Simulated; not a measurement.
# SiC: vibrational, elastic and dielectric response, part 2 of 2

The task, for SiC: compute its response, get the zone-centre modes and compute the elastic constants.

DFT PBE, scalar-relativistic, plane waves, PAW.

## Step 3: Strained cells: the elastic tensor

File input.yaml:

```yaml
crystal:
  lattice:
    - [0.0, 2.0308346864, 2.0308346864]
    - [2.0308346864, 0.0, 2.0308346864]
    - [2.0308346864, 2.0308346864, 0.0]
  atoms:
    - { symbol: Si, position: [0.0, 0.0, 0.0] }
    - { symbol: C, position: [0.5, 0.5, 0.5] }
basis:
  ecutwfc: 420
kpoints:
  mp_grid: { grid: [8, 8, 8] }
hamiltonian:
  xc: pbe
scf:
  occupations: { method: fermi_dirac, width: 0.15 }
output:
  forces: true
  stress: true
  eigenvalues: true
elastic:
  mode: relaxed_ion
  amplitude: 0.005
```

Command:

```console
$ dft run input.yaml --threads 1 --pin off --max-ram 2560MiB --backend cpu --events-out ev --progress --plain --runs-dir out
```

Log:

```text
Warning: RAYON_NUM_THREADS=1 ignored (pool sized by the plan → 1); use --threads N
Engine: dft, aarch64-unknown-linux-gnu
Pseudopotentials: kind: paw
Pseudopotential: Si, paw, valence charge 4, recommended cutoff 420 eV (normal), Si.paw
Pseudopotential: C, paw, valence charge 4, recommended cutoff 420 eV (normal), C.paw
Functional definition: PBE
  parameter kappa = 0.804
  parameter beta = 0.06672455060314922
  exchange = pbe_x(kappa = kappa, mu = beta*pi^2/3)
  correlation = pbe_c(beta = beta)
Crystal: 2 atoms, lattice volume = 16.752 Å³
Basis set: ecut = 420 eV, 331 PW (Γ), exchange–correlation on 40×40×40 points (8 copies of the dense FFT grid, shifted against one another)
Bands: 8, of which v1, the nominal top of the filled ones, is band 4 counted from 1 (3 counted from 0)
Symmetry: 48 space group operations
Space group: Fm-3m (ITA 225), of the structure as read, at distance tolerance 2.6e-5 Å
k-points: 29 of 512
Non-local potential: Si, projectors of the file, l = 0: 2, l = 1: 2, l = 2: 2
Non-local potential: C, projectors of the file, l = 0: 2, l = 1: 2, l = 2: 1
PAW form: soft (Blöchl's): semilocal exchange-correlation on the pseudo side does not see the compensation charge
PAW one-centre angular grid: Si, 110 points (default); XC on 64 Gauss nodes
PAW one-centre angular grid: C, 110 points (default); XC on 64 Gauss nodes
Initial density: superposition of atomic densities (neutral atoms: chi_scale 0, normalization atom), corrected by the library's trained network
Initial wavefunctions: pseudopotential atomic-orbital guess
Functional: x = pbe(κ = 0.804, μ = 0.2195149727645171), c = pbe(β = 0.06672455060314922)
SCF iter   1: F=—  HF=-885.695120 eV  |F-HF|=—  |Δ(HF+E_count)|=         —  Δρ=5.06e-3  dr2=4.43e-3  ethr=1.77e-3  ⟨swp⟩=5.2  Hψ=1707  notcnv=0
preconditioner: auto → none  [metal: Δε(μ)=0.069 eV  Ē_g=14.947 eV  σ=0.150 eV  W_gap=0.11  n_scr=0 (ndim 8)  ℏωp=25.7 eV  f_vac=0.000  D(μ)=0.31/eV (n_scr^D=0)]
SCF iter   2: F=—  HF=-885.693967 eV  |F-HF|=—  |Δ(HF+E_count)|=   1.15e-3  Δρ=1.50e-3  dr2=2.51e-4  ethr=5.54e-5  ⟨swp⟩=1.5  Hψ=507  notcnv=0
SCF iter   3: F=—  HF=-885.693970 eV  |F-HF|=—  |Δ(HF+E_count)|=   3.07e-6  Δρ=6.02e-4  dr2=1.48e-5  ethr=3.13e-6  ⟨swp⟩=2.4  Hψ=340  notcnv=0
SCF iter   4: F=—  HF=-885.694011 eV  |F-HF|=—  |Δ(HF+E_count)|=   4.02e-5  Δρ=2.80e-5  dr2=1.17e-7  ethr=1.85e-7  ⟨swp⟩=2.6  Hψ=349  notcnv=0
SCF iter   5: F=—  HF=-885.694013 eV  |F-HF|=—  |Δ(HF+E_count)|=   2.16e-6  Δρ=4.47e-6  dr2=2.83e-9  ethr=1.46e-9  ⟨swp⟩=2.4  Hψ=342  notcnv=0
SCF iter   6: F=—  HF=-885.694013 eV  |F-HF|=—  |Δ(HF+E_count)|=  1.06e-10  Δρ=5.40e-7  dr2=2.30e-11  ethr=3.54e-11  ⟨swp⟩=2.3  Hψ=343  notcnv=0
SCF iter   7: F=-885.694013 eV  HF=-885.694013 eV  |F-HF|=0.00e0  |Δ(HF+E_count)|=  2.03e-11  Δρ=3.02e-8  dr2=9.85e-14  ethr=1.00e-12  ⟨swp⟩=3.2  Hψ=952  notcnv=0
SCF 1 converged in 7 iterations: F = -885.694013 eV  dr2 = 9.85e-14
Crystal: 2 atoms, lattice volume = 16.584 Å³
Symmetry: 16 space group operations
k-points: 59 of 512
Initial density: handed on by an earlier stage of this run
Initial wavefunctions: those handed on with the density
iter 1 solved again at ethr=2.66e-5 eV; its pass at ethr=3.10e-3 eV (dr2=2.13e-3 eV) is discarded
SCF iter   1: F=—  HF=-885.692788 eV  |F-HF|=—  |Δ(HF+E_count)|=         —  Δρ=3.79e-3  dr2=2.22e-3  ethr=2.66e-5  ⟨swp⟩=1.0  Hψ=3820  notcnv=0
preconditioner: auto → none  [metal: Δε(μ)=0.017 eV  Ē_g=15.056 eV  σ=0.150 eV  W_gap=0.03  n_scr=0 (ndim 8)  ℏωp=25.8 eV  f_vac=0.000  D(μ)=0.30/eV (n_scr^D=0)]
SCF iter   2: F=—  HF=-885.692100 eV  |F-HF|=—  |Δ(HF+E_count)|=   6.88e-4  Δρ=1.23e-3  dr2=1.80e-4  ethr=2.66e-5  ⟨swp⟩=2.5  Hψ=683  notcnv=0
SCF iter   3: F=—  HF=-885.692041 eV  |F-HF|=—  |Δ(HF+E_count)|=   5.81e-5  Δρ=4.51e-4  dr2=2.25e-5  ethr=2.25e-6  ⟨swp⟩=2.1  Hψ=676  notcnv=0
SCF iter   4: F=—  HF=-885.692028 eV  |F-HF|=—  |Δ(HF+E_count)|=   1.29e-5  Δρ=1.68e-4  dr2=3.06e-6  ethr=2.81e-7  ⟨swp⟩=1.0  Hψ=472  notcnv=0
SCF iter   5: F=—  HF=-885.692029 eV  |F-HF|=—  |Δ(HF+E_count)|=   5.06e-7  Δρ=2.88e-5  dr2=9.09e-8  ethr=3.83e-8  ⟨swp⟩=1.9  Hψ=668  notcnv=0
SCF iter   6: F=—  HF=-885.692028 eV  |F-HF|=—  |Δ(HF+E_count)|=   1.29e-6  Δρ=2.81e-6  dr2=8.62e-10  ethr=1.14e-9  ⟨swp⟩=2.0  Hψ=703  notcnv=0
SCF iter   7: F=—  HF=-885.692028 eV  |F-HF|=—  |Δ(HF+E_count)|=  2.55e-10  Δρ=1.32e-7  dr2=1.76e-12  ethr=1.08e-11  ⟨swp⟩=2.0  Hψ=712  notcnv=0
SCF iter   8: F=-885.692028 eV  HF=-885.692028 eV  |F-HF|=0.00e0  |Δ(HF+E_count)|=  1.14e-12  Δρ=3.01e-9  dr2=7.99e-16  ethr=1.00e-12  ⟨swp⟩=4.2  Hψ=1447  notcnv=0
SCF 2 converged in 8 iterations: F = -885.692028 eV  dr2 = 7.99e-16
Crystal: 2 atoms, lattice volume = 16.919 Å³
iter 1 solved again at ethr=1.82e-8 eV; its pass at ethr=3.10e-3 eV (dr2=1.46e-6 eV) is discarded
SCF iter   1: F=—  HF=-885.692273 eV  |F-HF|=—  |Δ(HF+E_count)|=         —  Δρ=1.06e-4  dr2=1.44e-6  ethr=1.82e-8  ⟨swp⟩=2.1  Hψ=3942  notcnv=0
preconditioner: auto → none  [metal: Δε(μ)=0.107 eV  Ē_g=14.819 eV  σ=0.150 eV  W_gap=0.18  n_scr=0 (ndim 8)  ℏωp=25.5 eV  f_vac=0.000  D(μ)=0.35/eV (n_scr^D=0)]
SCF iter   2: F=—  HF=-885.692266 eV  |F-HF|=—  |Δ(HF+E_count)|=   6.90e-6  Δρ=4.22e-5  dr2=2.06e-7  ethr=1.80e-8  ⟨swp⟩=1.0  Hψ=472  notcnv=0
SCF iter   3: F=—  HF=-885.692266 eV  |F-HF|=—  |Δ(HF+E_count)|=   9.55e-8  Δρ=1.02e-5  dr2=1.69e-8  ethr=2.58e-9  ⟨swp⟩=2.1  Hψ=713  notcnv=0
SCF iter   4: F=—  HF=-885.692266 eV  |F-HF|=—  |Δ(HF+E_count)|=   5.61e-9  Δρ=2.55e-6  dr2=2.86e-10  ethr=2.12e-10  ⟨swp⟩=2.4  Hψ=675  notcnv=0
SCF iter   5: F=—  HF=-885.692266 eV  |F-HF|=—  |Δ(HF+E_count)|=  7.64e-11  Δρ=2.89e-7  dr2=7.76e-12  ethr=3.57e-12  ⟨swp⟩=2.2  Hψ=693  notcnv=0
SCF iter   6: F=-885.692266 eV  HF=-885.692266 eV  |F-HF|=1.14e-13  |Δ(HF+E_count)|=  1.02e-12  Δρ=2.46e-8  dr2=4.27e-14  ethr=1.00e-12  ⟨swp⟩=3.0  Hψ=1824  notcnv=0
SCF 3 converged in 6 iterations: F = -885.692266 eV  dr2 = 4.27e-14
Crystal: 2 atoms, lattice volume = 16.835 Å³
SCF iter   1: F=—  HF=-885.693553 eV  |F-HF|=—  |Δ(HF+E_count)|=         —  Δρ=4.17e-6  dr2=9.26e-10  ethr=1.00e-12  ⟨swp⟩=9.2  Hψ=4173  notcnv=0
preconditioner: auto → none  [metal: Δε(μ)=0.079 eV  Ē_g=14.876 eV  σ=0.150 eV  W_gap=0.13  n_scr=0 (ndim 8)  ℏωp=25.6 eV  f_vac=0.000  D(μ)=0.34/eV (n_scr^D=0)]
SCF iter   2: F=—  HF=-885.693553 eV  |F-HF|=—  |Δ(HF+E_count)|=  4.96e-10  Δρ=1.94e-6  dr2=1.18e-10  ethr=1.00e-12  ⟨swp⟩=2.0  Hψ=1188  notcnv=0
SCF iter   3: F=—  HF=-885.693553 eV  |F-HF|=—  |Δ(HF+E_count)|=  1.66e-10  Δρ=9.88e-7  dr2=2.10e-11  ethr=1.00e-12  ⟨swp⟩=2.2  Hψ=675  notcnv=0
SCF iter   4: F=—  HF=-885.693553 eV  |F-HF|=—  |Δ(HF+E_count)|=  6.67e-11  Δρ=1.87e-7  dr2=7.26e-13  ethr=2.63e-13 (applied; sched 1.00e-12)  ⟨swp⟩=2.0  Hψ=713  notcnv=0
SCF iter   5: F=-885.693553 eV  HF=-885.693553 eV  |F-HF|=3.41e-13  |Δ(HF+E_count)|=  2.61e-12  Δρ=1.53e-8  dr2=5.45e-15  ethr=1.00e-12  ⟨swp⟩=4.0  Hψ=1428  notcnv=0
SCF 4 converged in 5 iterations: F = -885.693553 eV  dr2 = 5.45e-15
Crystal: 2 atoms, lattice volume = 16.668 Å³
SCF iter   1: F=—  HF=-885.693515 eV  |F-HF|=—  |Δ(HF+E_count)|=         —  Δρ=3.19e-6  dr2=2.98e-10  ethr=1.00e-12  ⟨swp⟩=9.8  Hψ=4205  notcnv=0
preconditioner: auto → none  [metal: Δε(μ)=0.036 eV  Ē_g=14.990 eV  σ=0.150 eV  W_gap=0.06  n_scr=0 (ndim 8)  ℏωp=25.7 eV  f_vac=0.000  D(μ)=0.32/eV (n_scr^D=0)]
SCF iter   2: F=—  HF=-885.693515 eV  |F-HF|=—  |Δ(HF+E_count)|=  6.49e-10  Δρ=1.59e-6  dr2=6.25e-11  ethr=1.00e-12  ⟨swp⟩=2.1  Hψ=1189  notcnv=0
SCF iter   3: F=—  HF=-885.693515 eV  |F-HF|=—  |Δ(HF+E_count)|=  2.35e-10  Δρ=2.60e-7  dr2=8.02e-12  ethr=7.81e-13 (applied; sched 1.00e-12)  ⟨swp⟩=2.7  Hψ=745  notcnv=0
SCF iter   4: F=—  HF=-885.693515 eV  |F-HF|=—  |Δ(HF+E_count)|=  2.27e-13  Δρ=5.70e-8  dr2=1.21e-13  ethr=1.00e-13 (applied; sched 1.00e-12)  ⟨swp⟩=2.3  Hψ=673  notcnv=0
SCF iter   5: F=-885.693515 eV  HF=-885.693515 eV  |F-HF|=0.00e0  |Δ(HF+E_count)|=  4.55e-13  Δρ=3.42e-9  dr2=5.18e-16  ethr=1.00e-12  ⟨swp⟩=3.9  Hψ=1326  notcnv=0
SCF 5 converged in 5 iterations: F = -885.693515 eV  dr2 = 5.18e-16
Crystal: 2 atoms, lattice volume = 16.751 Å³
Symmetry: 8 space group operations
k-points: 95 of 512
iter 1 solved again at ethr=3.34e-7 eV; its pass at ethr=3.10e-3 eV (dr2=2.67e-5 eV) is discarded
SCF iter   1: F=—  HF=-885.692473 eV  |F-HF|=—  |Δ(HF+E_count)|=         —  Δρ=5.62e-4  dr2=3.21e-5  ethr=3.34e-7  ⟨swp⟩=2.1  Hψ=6383  notcnv=0
preconditioner: auto → none  [metal: Δε(μ)=0.074 eV  Ē_g=14.933 eV  σ=0.150 eV  W_gap=0.12  n_scr=0 (ndim 8)  ℏωp=25.7 eV  f_vac=0.000  D(μ)=0.33/eV (n_scr^D=0)]
SCF iter   2: F=—  HF=-885.692463 eV  |F-HF|=—  |Δ(HF+E_count)|=   9.81e-6  Δρ=2.55e-4  dr2=4.85e-6  ethr=3.34e-7  ⟨swp⟩=2.0  Hψ=1093  notcnv=0
SCF iter   3: F=—  HF=-885.692465 eV  |F-HF|=—  |Δ(HF+E_count)|=   1.63e-6  Δρ=5.26e-5  dr2=2.66e-7  ethr=6.07e-8  ⟨swp⟩=2.1  Hψ=1141  notcnv=0
SCF iter   4: F=—  HF=-885.692465 eV  |F-HF|=—  |Δ(HF+E_count)|=   1.03e-7  Δρ=2.02e-5  dr2=2.33e-8  ethr=3.33e-9  ⟨swp⟩=2.4  Hψ=1091  notcnv=0
SCF iter   5: F=—  HF=-885.692465 eV  |F-HF|=—  |Δ(HF+E_count)|=   1.31e-8  Δρ=3.37e-6  dr2=6.50e-10  ethr=2.91e-10  ⟨swp⟩=2.0  Hψ=1130  notcnv=0
SCF iter   6: F=—  HF=-885.692465 eV  |F-HF|=—  |Δ(HF+E_count)|=  4.07e-10  Δρ=2.80e-7  dr2=4.65e-12  ethr=8.13e-12  ⟨swp⟩=2.1  Hψ=1145  notcnv=0
SCF iter   7: F=-885.692465 eV  HF=-885.692465 eV  |F-HF|=4.55e-13  |Δ(HF+E_count)|=  3.87e-12  Δρ=1.17e-8  dr2=7.89e-15  ethr=1.00e-12  ⟨swp⟩=2.8  Hψ=2846  notcnv=0
SCF 6 converged in 7 iterations: F = -885.692465 eV  dr2 = 7.89e-15
iter 1 solved again at ethr=6.81e-8 eV; its pass at ethr=3.10e-3 eV (dr2=5.45e-6 eV) is discarded
SCF iter   1: F=—  HF=-885.692472 eV  |F-HF|=—  |Δ(HF+E_count)|=         —  Δρ=1.89e-4  dr2=5.34e-6  ethr=6.81e-8  ⟨swp⟩=1.7  Hψ=6067  notcnv=0
preconditioner: auto → none  [metal: Δε(μ)=0.075 eV  Ē_g=14.932 eV  σ=0.150 eV  W_gap=0.12  n_scr=0 (ndim 8)  ℏωp=25.7 eV  f_vac=0.000  D(μ)=0.33/eV (n_scr^D=0)]
SCF iter   2: F=—  HF=-885.692464 eV  |F-HF|=—  |Δ(HF+E_count)|=   7.55e-6  Δρ=6.57e-5  dr2=4.48e-7  ethr=6.68e-8  ⟨swp⟩=2.5  Hψ=1094  notcnv=0
SCF iter   3: F=—  HF=-885.692465 eV  |F-HF|=—  |Δ(HF+E_count)|=   1.10e-6  Δρ=2.70e-5  dr2=5.83e-8  ethr=5.60e-9  ⟨swp⟩=2.1  Hψ=1089  notcnv=0
SCF iter   4: F=—  HF=-885.692465 eV  |F-HF|=—  |Δ(HF+E_count)|=   8.11e-9  Δρ=7.62e-6  dr2=4.37e-9  ethr=7.29e-10  ⟨swp⟩=1.0  Hψ=760  notcnv=0
SCF iter   5: F=—  HF=-885.692465 eV  |F-HF|=—  |Δ(HF+E_count)|=  2.47e-10  Δρ=8.84e-7  dr2=5.75e-11  ethr=5.46e-11  ⟨swp⟩=1.4  Hψ=881  notcnv=0
SCF iter   6: F=—  HF=-885.692465 eV  |F-HF|=—  |Δ(HF+E_count)|=  4.09e-12  Δρ=6.02e-8  dr2=2.11e-13  ethr=7.19e-13 (applied; sched 1.00e-12)  ⟨swp⟩=2.0  Hψ=1034  notcnv=0
SCF iter   7: F=-885.692465 eV  HF=-885.692465 eV  |F-HF|=4.55e-13  |Δ(HF+E_count)|=  5.68e-13  Δρ=4.28e-9  dr2=1.97e-15  ethr=1.00e-12  ⟨swp⟩=4.0  Hψ=2253  notcnv=0
SCF 7 converged in 7 iterations: F = -885.692465 eV  dr2 = 1.97e-15
SCF iter   1: F=—  HF=-885.693605 eV  |F-HF|=—  |Δ(HF+E_count)|=         —  Δρ=4.45e-6  dr2=5.70e-10  ethr=1.00e-12  ⟨swp⟩=8.4  Hψ=6480  notcnv=0
preconditioner: auto → none  [metal: Δε(μ)=0.031 eV  Ē_g=14.933 eV  σ=0.150 eV  W_gap=0.05  n_scr=0 (ndim 8)  ℏωp=25.7 eV  f_vac=0.000  D(μ)=0.33/eV (n_scr^D=0)]
SCF iter   2: F=—  HF=-885.693605 eV  |F-HF|=—  |Δ(HF+E_count)|=  9.58e-10  Δρ=2.21e-6  dr2=1.28e-10  ethr=1.00e-12  ⟨swp⟩=2.0  Hψ=1902  notcnv=0
SCF iter   3: F=—  HF=-885.693605 eV  |F-HF|=—  |Δ(HF+E_count)|=  3.46e-10  Δρ=5.36e-7  dr2=2.87e-11  ethr=1.00e-12  ⟨swp⟩=2.3  Hψ=1103  notcnv=0
SCF iter   4: F=—  HF=-885.693605 eV  |F-HF|=—  |Δ(HF+E_count)|=  3.41e-12  Δρ=5.07e-8  dr2=1.02e-13  ethr=3.58e-13 (applied; sched 1.00e-12)  ⟨swp⟩=2.5  Hψ=1106  notcnv=0
SCF iter   5: F=-885.693605 eV  HF=-885.693605 eV  |F-HF|=2.27e-13  |Δ(HF+E_count)|=  4.55e-13  Δρ=4.17e-9  dr2=6.73e-16  ethr=1.00e-12  ⟨swp⟩=3.6  Hψ=2034  notcnv=0
SCF 8 converged in 5 iterations: F = -885.693605 eV  dr2 = 6.73e-16
SCF iter   1: F=—  HF=-885.693605 eV  |F-HF|=—  |Δ(HF+E_count)|=         —  Δρ=4.45e-6  dr2=5.70e-10  ethr=1.00e-12  ⟨swp⟩=8.8  Hψ=6641  notcnv=0
SCF iter   2: F=—  HF=-885.693605 eV  |F-HF|=—  |Δ(HF+E_count)|=  9.59e-10  Δρ=2.21e-6  dr2=1.28e-10  ethr=1.00e-12  ⟨swp⟩=2.0  Hψ=1902  notcnv=0
SCF iter   3: F=—  HF=-885.693605 eV  |F-HF|=—  |Δ(HF+E_count)|=  3.47e-10  Δρ=5.36e-7  dr2=2.87e-11  ethr=1.00e-12  ⟨swp⟩=2.3  Hψ=1103  notcnv=0
SCF iter   4: F=—  HF=-885.693605 eV  |F-HF|=—  |Δ(HF+E_count)|=  2.39e-12  Δρ=5.07e-8  dr2=1.02e-13  ethr=3.59e-13 (applied; sched 1.00e-12)  ⟨swp⟩=2.5  Hψ=1106  notcnv=0
SCF iter   5: F=-885.693605 eV  HF=-885.693605 eV  |F-HF|=2.27e-13  |Δ(HF+E_count)|=  6.82e-13  Δρ=4.17e-9  dr2=6.60e-16  ethr=1.00e-12  ⟨swp⟩=3.6  Hψ=2035  notcnv=0
SCF 9 converged in 5 iterations: F = -885.693605 eV  dr2 = 6.60e-16
SCF converged after 7 iterations
Free energy (F): -885.694013 eV
Harris-Foulkes:  -885.694013 eV  (|F-HF|=0.00e0)
Internal energy: -885.670399 eV  (E = F + TS)
E sigma→0 (E₀):  -885.682206 eV
Entropy (-TS):   -0.023614 eV (-11.807 meV/atom)
Fermi energy:    13.965903 eV
--- Per-component energies (eV) ---
  E_band       = 54.059839
  E_kinetic    = 138.899584
  E_local      = -53.669444  (includes V_loc(G=0)·N_el)
  E_nonlocal   = 49.687764
  E_hartree    = 19.422116
  E_xc         = -106.427173
  E_vxc        = -110.806655  (∫ρ·V_xc dr)
  E_paw        = -611.697262  (= ΣΔE_a)
  E_vpaw       = -8.895651  (= ΣTr[D̂ρ^β])
  E_aug_tail   = 0.000012  (compensation charges beyond the density's cutoff)
  E_ewald      = -321.885996
  E_smearing   = -0.023614  (= −TS)
  E_closure    = -0.000000  (closes the sum)
  Σ components = -885.694013   (vs F -885.694013, Δ=0.00e0)
--- Forces (eV/Å), atoms counted from 1 ---
  atom   1  Si    -0.00000000     0.00000000     0.00000000
  atom   2  C      0.00000000     0.00000000    -0.00000000
  max |Σ_I F_I| component: 4.31e-30 eV/Å
--- Stress (GPa, compression-positive) ---
        0.009619      -0.000000      -0.000000
        0.000000       0.009619      -0.000000
       -0.000000       0.000000       0.009619
  P = ⅓ Tr σ = 0.0096 GPa (0.096 kbar)
--- Band table (eV; the first three rows and the last of 29) ---
  k-point 0: bands = ["-4.4012", "13.9426", "13.9426", "13.9426", "21.2393", "22.8803", "22.8803", "22.8803"]
  k-point 1: bands = ["-4.0241", "12.0708", "13.7290", "13.7290", "21.3596", "23.0099", "23.1582", "23.1582"]
  k-point 2: bands = ["-2.9036", "8.5023", "13.3198", "13.3198", "20.4712", "21.2357", "21.2357", "24.3072"]
  k-point 28: bands = ["3.1318", "6.1157", "6.1157", "6.8591", "18.5229", "21.8045", "23.7058", "23.7058"]
--- Elastic constants: 2 strain directions × 4 members + reference (group order 48) ---
  dense FFT box of the reference and of every strained cell: 20×20×20
  strains applied: 11, 23; error gains: componentwise 1.00 (the most a stress slope's error grows in a printed constant), spectral 1.73 (1 for all six strains in a standard setting)
  C = ∂σ_k/∂η_j (tension-positive GPa; Voigt order 11 22 33 23 13 12):
       348.268    178.043    178.043      0.000      0.000      0.000
       178.043    348.268    178.043     -0.000     -0.000      0.000
       178.043    178.043    348.268      0.000      0.000     -0.000
        -0.000      0.000      0.000    290.787     -0.000     -0.000
        -0.000      0.000     -0.000     -0.000    290.787      0.000
        -0.000      0.000     -0.000     -0.000      0.000    290.787
  reference stress σ⁰ (GPa):     -0.010     -0.010     -0.010      0.000      0.000     -0.000
  C* (energy form; C + prestress term) asymmetry max|C*_kj − C*_jk| = 2.842e-14 GPa — a small one proves nothing (zero by symmetry where the batch's group is 432, −43m or m−3m); a large one is finite-difference/SCF noise where every solve meets its electron count
  moduli (Voigt/Reuss/Hill, GPa): K = 234.78/234.78/234.78   G = 208.52/147.86/178.19   E = 426.64   ν = 0.197
  mechanically stable: yes (min eigenvalue of sym C = 170.23 GPa)
  strain η (Voigt 11):  stress-route row diagonal C_11 = 348.27 GPa, energy-path curvature d²(F+E_count+ΔE)/dδ²/Ω₀ = 348.38 GPa
    cells at ±δ against ±2δ: C11 348.86 and 350.64 GPa, apart by 0.51 % of the column's largest entry
         δ    σ_11 (GPa)             F (eV)   n_scf  n_hpsi   n_pw
    -1.000e-2      -3.7940        -885.6920277       8    9889    334   relax 0 steps, max|allowed force component| 4.04e-30 eV/Å
    -5.000e-3      -1.8247        -885.6935145       5    8846    334   relax 0 steps, max|allowed force component| 9.86e-31 eV/Å
     5.000e-3       1.6639        -885.6935530       5    8885    342   relax 0 steps, max|allowed force component| 2.17e-30 eV/Å
     1.000e-2       3.2188        -885.6922660       6    9027    342   relax 0 steps, max|allowed force component| 1.38e-30 eV/Å
  strain η (Voigt 23):  stress-route row diagonal C_44 = 290.79 GPa, energy-path curvature d²(F+E_count+ΔE)/dδ²/Ω₀ = 290.94 GPa
    cells at ±δ against ±2δ: C44 290.59 and 289.99 GPa, apart by 0.21 % of the column's largest entry
         δ    σ_23 (GPa)             F (eV)   n_scf  n_hpsi   n_pw
    -1.000e-2      -2.8999        -885.6924650       7   15973    342   relax 0 steps, max|allowed force component| 3.57e-30 eV/Å
    -5.000e-3      -1.4529        -885.6936051       5   13927    342   relax 0 steps, max|allowed force component| 1.93e-29 eV/Å
     5.000e-3       1.4529        -885.6936051       5   13767    342   relax 0 steps, max|allowed force component| 5.60e-30 eV/Å
     1.000e-2       2.8999        -885.6924650       7   14318    342   relax 0 steps, max|allowed force component| 3.77e-30 eV/Å
```

Run time: 7.9 s. Hardware: 1 thread of Arm Neoverse V1, shared host; peak memory 0.28 GiB.

Derived from the tensor and the density, 3.975 g/cm³, with v_l = √((B+4G/3)/ρ), v_t = √(G/ρ), v_m = [(2/v_t³+1/v_l³)/3]^(−1/3) and Θ = (ħ/k_B)·v_m·(6π²n/V)^(1/3):

| quantity | value |
| --- | --- |
| bulk modulus B | 234.8 GPa |
| shear modulus G | 178.2 GPa |
| B/G | 1.32 |
| universal anisotropy index | 2.05 |
| sound speeds v_l, v_t | 10902, 6696 m/s |
| Debye temperature Θ | 1083 K |

Young's modulus by Cartesian direction:

```
direction  E (GPa)
(1, 0, 0)      228
(0, 1, 0)      228
(0, 0, 1)      228
(1, 1, 0)      433
(1, 0, 1)      433
(0, 1, 1)      433
(1, 1, 1)      617
```

## Step 4: What came out

The summary covers parts 1 to 2.

| quantity | value |
| --- | --- |
| optical modes at Γ | 382 cm⁻¹ |
| C11, C12, C44 (relaxed-ion) | 348, 178, 291 GPa |
| B, G, E (Hill) (relaxed-ion) | 235, 178, 427 GPa |
| Poisson ratio (relaxed-ion) | 0.20 |
| Debye temperature | 1083 K |

No zone-centre mode is imaginary. That tests stability at Γ alone. It is stable against strain: the least eigenvalue of C is 170 GPa. By Pugh's rule of thumb B/G = 1.32 (under 1.75) points to a brittle solid; Young's modulus ranges from about 228 to 617 GPa with direction. In a metal such response values depend on mesh and smearing, which were not converged here.
